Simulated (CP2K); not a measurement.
**C3H7ClSi (SMILES C/C=C\[SiH2]Cl) at GFN1-xTB**

Aim: the energy change on altering one bond length of C3H7ClSi at GFN1-xTB, from 2 runs. 

Program for the calculation: CP2K 2026.2.

2 further runs of the same task are left out: 2 set aside as unsound or not needed.

### Step 1. The molecule

The species is C3H7ClSi (12 atoms), meant as a singlet with charge 0. SMILES: `C/C=C\[SiH2]Cl`. Geometry: a rough force-field guess. This is one conformer, not always the lowest.

Bond lengths: C1–C2 1.458 Å, C2–C3 1.345 Å, C3–Si4 1.766 Å, Si4–Cl5 2.068 Å, C1–H6 1.160 Å, C1–H7 1.059 Å, C1–H8 1.094 Å, C2–H9 1.131 Å, C3–H10 1.114 Å, Si4–H11 1.558 Å, Si4–H12 1.436 Å. Some angles: C1–C2–C3 127.6°, C2–C3–Si4 134.5°, C3–Si4–Cl5 103.7°, C1–C2–H9 112.4°, C3–C2–H9 119.9°, C2–C1–H6 108.8°, C2–C1–H7 113.2°, C2–C1–H8 112.6°, C2–C3–H10 114.6°, Si4–C3–H10 110.8°.

### Step 2. Energy and forces at GFN1-xTB

Input file molecule.xyz:

```xyz
12

C     -0.795000     0.139000     1.510400
C      0.549000     0.308200     0.971600
C      0.969100     0.055200    -0.281100
Si     0.190000    -0.530600    -1.754200
Cl    -0.750400     1.147500    -2.512000
H     -1.187300     1.171300     1.865900
H     -0.831700    -0.520300     2.338500
H     -1.521700    -0.147000     0.744600
H      1.281300     0.684400     1.747700
H      2.059000     0.215400    -0.446000
H     -0.963100    -1.517300    -1.400600
H      1.077800    -1.061100    -2.750800
```

Input file job.inp:

```
&FORCE_EVAL
 METHOD Quickstep
 &DFT
  CHARGE 0
  MULTIPLICITY 1
  # Quickstep
  &QS
   METHOD XTB
   EPS_DEFAULT 1.0E-10
   &XTB
    GFN_TYPE 1
    CHECK_ATOMIC_CHARGES F
   &END
  &END
  # cluster boundary conditions
  &POISSON
   PERIODIC NONE
   POISSON_SOLVER ANALYTIC
  &END
  # self-consistent field
  &SCF
   SCF_GUESS ATOMIC
   EPS_SCF 1.0E-06
   MAX_SCF 150
   ADDED_MOS 8
   &DIAGONALIZATION
    ALGORITHM STANDARD
   &END
   &MIXING
    METHOD BROYDEN_MIXING
    ALPHA 0.3
    NBUFFER 8
   &END
  &END
  # extra output
  &PRINT
   &MOMENTS
    PERIODIC F
    REFERENCE COM
    MAX_MOMENT 1
   &END
   &MO ON
    ENERGIES T
    OCCUPATION_NUMBERS T
    NDIGITS 6
    &EACH
     QS_SCF 0
    &END
    ADD_LAST NUMERIC
   &END
   &HIRSHFELD OFF
   &END
  &END
 &END
 # structure
 &SUBSYS
  &CELL
   ABC [angstrom] 13.6 12.7 15.1
   PERIODIC NONE
  &END
  &TOPOLOGY
   COORD_FILE_NAME molecule.xyz
   COORD_FILE_FORMAT XYZ
   &CENTER_COORDINATES
   &END
  &END
 &END
 &PRINT
  &FORCES ON
  &END
 &END
&END

&GLOBAL
 PROJECT job
 RUN_TYPE ENERGY_FORCE
 PRINT_LEVEL MEDIUM
&END
```

Started as:

```
$ OMP_NUM_THREADS=1 cp2k.psmp job.inp > job.out
```

Standard output:

```text
CP2K| version string:                                       CP2K version 2026.2
[...]
 GLOBAL| Method name                                                        CP2K
[...]
 GLOBAL| Run type                                                   ENERGY_FORCE
[...]
                             - Atoms:                                         12
[...]
                             - Spherical basis functions:                     44
[...]
 Number of electrons:                                                         30
[...]
     1 NoMix/Diag. 0.30E+00    0.0     0.24422851       -16.2510127230 -1.63E+01
[...]
    28 Broy./Diag. 0.30E+00    0.0     0.00000088       -16.2585069211  3.84E-07
  *** SCF run converged in    28 steps ***
[...]
 TB_DIPOLE| Moment [Debye]          0.40338390      -0.35538145       1.32631943
 TB_DIPOLE| Derivative [a.u.]       0.00000000       0.00000000       0.00000000
[...]
 ENERGY| Total FORCE_EVAL ( QS ) energy [hartree]            -16.258506856651216
 FORCES| Atomic forces [hartree/bohr]
 FORCES|   Atom     x               y               z               |f|
 FORCES|      1 -3.61547923E-02  4.67002470E-02 -8.02158650E-03   5.96022477E-02
 FORCES|      2  3.81432583E-02  7.53478331E-03  1.02187548E-02   4.02007968E-02
 FORCES|      3  3.54810634E-02  8.79378714E-03  4.04511150E-02   5.45209066E-02
 FORCES|      4 -6.25767347E-02 -1.05541608E-02 -3.40009474E-02   7.19951558E-02
 FORCES|      5  5.78270534E-03 -1.35948859E-02 -1.98134727E-04   1.47749742E-02
 FORCES|      6  1.30900420E-02 -2.80737782E-02 -5.26929303E-03   3.14205613E-02
 FORCES|      7 -5.49607198E-05 -1.31944095E-02  1.55457275E-02   2.03903190E-02
 FORCES|      8  2.06874479E-03 -6.33363229E-03  1.50479911E-04   6.66462656E-03
 FORCES|      9 -1.25196217E-02 -6.53384612E-03 -1.57992938E-02   2.11907942E-02
 FORCES|     10 -6.19273249E-03  2.96764452E-03  6.39074546E-03   9.38075035E-03
 FORCES|     11  2.13268278E-02  1.42271301E-02 -9.53880511E-03   2.73538593E-02
 FORCES|     12  1.60620024E-03 -1.93887917E-03  7.12378370E-05   2.51877083E-03
 FORCES| Sum    -1.64148209E-16  1.95156391E-17  4.19247428E-16
[...]
```

Run time: 1.1 s. Hardware: 1 thread of Intel Xeon 6975P-C (Granite Rapids), shared host; peak memory 0.19 GiB.

### Step 3. The distorted shape

Input file molecule.xyz:

```xyz
12

C     -0.402693    -0.893319     1.154893
C      0.941307    -0.724119     0.616093
C      1.361407    -0.977119    -0.636607
Si     0.582307    -1.562919    -2.109707
Cl    -0.358093     0.115181    -2.867507
H     -1.187300     1.171300     1.865900
H     -0.439393    -1.552619     1.982993
H     -1.129393    -1.179319     0.389093
H      1.673607    -0.347919     1.392193
H      2.451307    -0.816919    -0.801507
H     -0.570793    -2.549619    -1.756107
H      1.470107    -2.093419    -3.106307
```

Input file job.inp:

```
&GLOBAL
   PROJECT_NAME job
   RUN_TYPE ENERGY_FORCE
   PRINT_LEVEL MEDIUM
&END GLOBAL

&FORCE_EVAL
   METHOD QUICKSTEP
   &DFT
      CHARGE 0
      MULTIPLICITY 1
      &QS
         METHOD XTB
         EPS_DEFAULT 1.0E-10
         &XTB
            GFN_TYPE 1
            CHECK_ATOMIC_CHARGES F
         &END XTB
      &END QS
      &POISSON
         PERIODIC NONE
         POISSON_SOLVER ANALYTIC
      &END POISSON
      &SCF
         SCF_GUESS ATOMIC
         EPS_SCF 1.0E-06
         MAX_SCF 150
         ADDED_MOS 8
         &DIAGONALIZATION
            ALGORITHM STANDARD
         &END DIAGONALIZATION
         &MIXING
            METHOD BROYDEN_MIXING
            ALPHA 0.3
            NBUFFER 8
         &END MIXING
      &END SCF
      &PRINT
         &MOMENTS
            PERIODIC F
            REFERENCE COM
            MAX_MOMENT 1
         &END MOMENTS
         &MO ON
            ENERGIES T
            OCCUPATION_NUMBERS T
            NDIGITS 6
            &EACH
               QS_SCF 0
            &END EACH
            ADD_LAST NUMERIC
         &END MO
         &HIRSHFELD OFF
         &END HIRSHFELD
      &END PRINT
   &END DFT
   &SUBSYS
      &CELL
         ABC [angstrom] 13.6 13.7 15.1
         PERIODIC NONE
      &END CELL
      &TOPOLOGY
         COORD_FILE_NAME molecule.xyz
         COORD_FILE_FORMAT XYZ
         &CENTER_COORDINATES
         &END CENTER_COORDINATES
      &END TOPOLOGY
   &END SUBSYS
   &PRINT
      &FORCES ON
      &END FORCES
   &END PRINT
&END FORCE_EVAL
```

Started as:

```
$ OMP_NUM_THREADS=1 cp2k.psmp job.inp > job.out
```

Standard output:

```text
CP2K| version string:                                       CP2K version 2026.2
[...]
 GLOBAL| Method name                                                        CP2K
[...]
 GLOBAL| Run type                                                   ENERGY_FORCE
[...]
                             - Atoms:                                         12
[...]
                             - Spherical basis functions:                     44
[...]
 Number of electrons:                                                         30
[...]
     1 NoMix/Diag. 0.30E+00    0.0     1.22067223       -16.0692996508 -1.61E+01
[...]
    63 Broy./Diag. 0.30E+00    0.0     0.00000055       -16.1017447590 -1.96E-07
  *** SCF run converged in    63 steps ***
[...]
 TB_DIPOLE| Moment [Debye]          0.91074717      -0.88212780       0.59807433
 TB_DIPOLE| Derivative [a.u.]       0.00000000       0.00000000       0.00000000
[...]
 ENERGY| Total FORCE_EVAL ( QS ) energy [hartree]            -16.101744761142175
 FORCES| Atomic forces [hartree/bohr]
 FORCES|   Atom     x               y               z               |f|
 FORCES|      1  1.00109086E-03  2.72189434E-02 -2.52504966E-02   3.71410911E-02
 FORCES|      2  3.76009693E-03  1.71826388E-02  3.87484265E-02   4.25537538E-02
 FORCES|      3  3.71524777E-02  1.00475224E-02  2.70538561E-02   4.70443454E-02
 FORCES|      4 -6.36517079E-02 -1.02787045E-02 -3.55050517E-02   7.36057089E-02
 FORCES|      5  6.51972990E-03 -1.43129296E-02  6.29206647E-04   1.57404807E-02
 FORCES|      6  1.63949683E-02 -4.32124835E-02 -1.40245816E-02   4.82990953E-02
 FORCES|      7 -4.45537668E-03  1.67205165E-03  2.14854336E-02   2.20061354E-02
 FORCES|      8 -2.10190513E-03  6.50665651E-03  4.61775994E-03   8.25095698E-03
 FORCES|      9 -1.18391013E-02 -8.54701278E-03 -1.57376432E-02   2.14683292E-02
 FORCES|     10 -6.04670255E-03  1.43576683E-03  7.22234434E-03   9.52818429E-03
 FORCES|     11  2.14619146E-02  1.42383289E-02 -9.34306017E-03   2.73977474E-02
 FORCES|     12  1.80451525E-03 -1.95077827E-03  1.03806259E-04   2.65943357E-03
 FORCES| Sum     3.92481186E-17  1.45499932E-16  7.01289070E-16
[...]
```

Wall time 1.2 s (1 thread of Intel Xeon 6975P-C (Granite Rapids), shared host); peak memory 0.19 GiB.

### Step 4. What came out

At GFN1-xTB:

| quantity | value |
| --- | --- |
| first shape: total energy | -16.25851 Eh |
| first shape: dipole moment (from atomic charges alone) | 1.43 D |
| first shape: HOMO energy | -11.80 eV |
| first shape: LUMO energy | -7.49 eV |
| first shape: HOMO–LUMO gap | 4.32 eV |
| first shape: dispersion energy | -12.65 kJ/mol |
| first shape: largest force on an atom | 3.702 eV/Å |
| distorted shape: total energy | -16.10174 Eh |
| distorted shape: dipole moment (from atomic charges alone) | 1.40 D |
| distorted shape: HOMO energy | -11.24 eV |
| distorted shape: LUMO energy | -9.63 eV |
| distorted shape: HOMO–LUMO gap | 1.61 eV |
| distorted shape: dispersion energy | -13.23 kJ/mol |
| distorted shape: largest force on an atom | 3.785 eV/Å |
| energy change with the C1–H6 bond stretched from 1.160 to 2.320 Å | 4.266 eV |

One bond (distorted shape) is far stretched, which a spin-restricted single reference describes badly. With the C1–H6 bond stretched from 1.160 to 2.320 Å the energy rises by 4.27 eV (412 kJ/mol). The first shape isn't relaxed at this level, so the change isn't measured from a minimum. A restricted reference can't describe the breaking bond well at this length. The largest force (first shape) is 3.70 eV/Å: the shape isn't a stationary point for this species at this level. The dipole (first shape) comes from point charges on the atoms alone, without atomic dipoles, so it is partial. The dipole (distorted shape) comes from point charges on the atoms alone, without atomic dipoles, so it is partial.
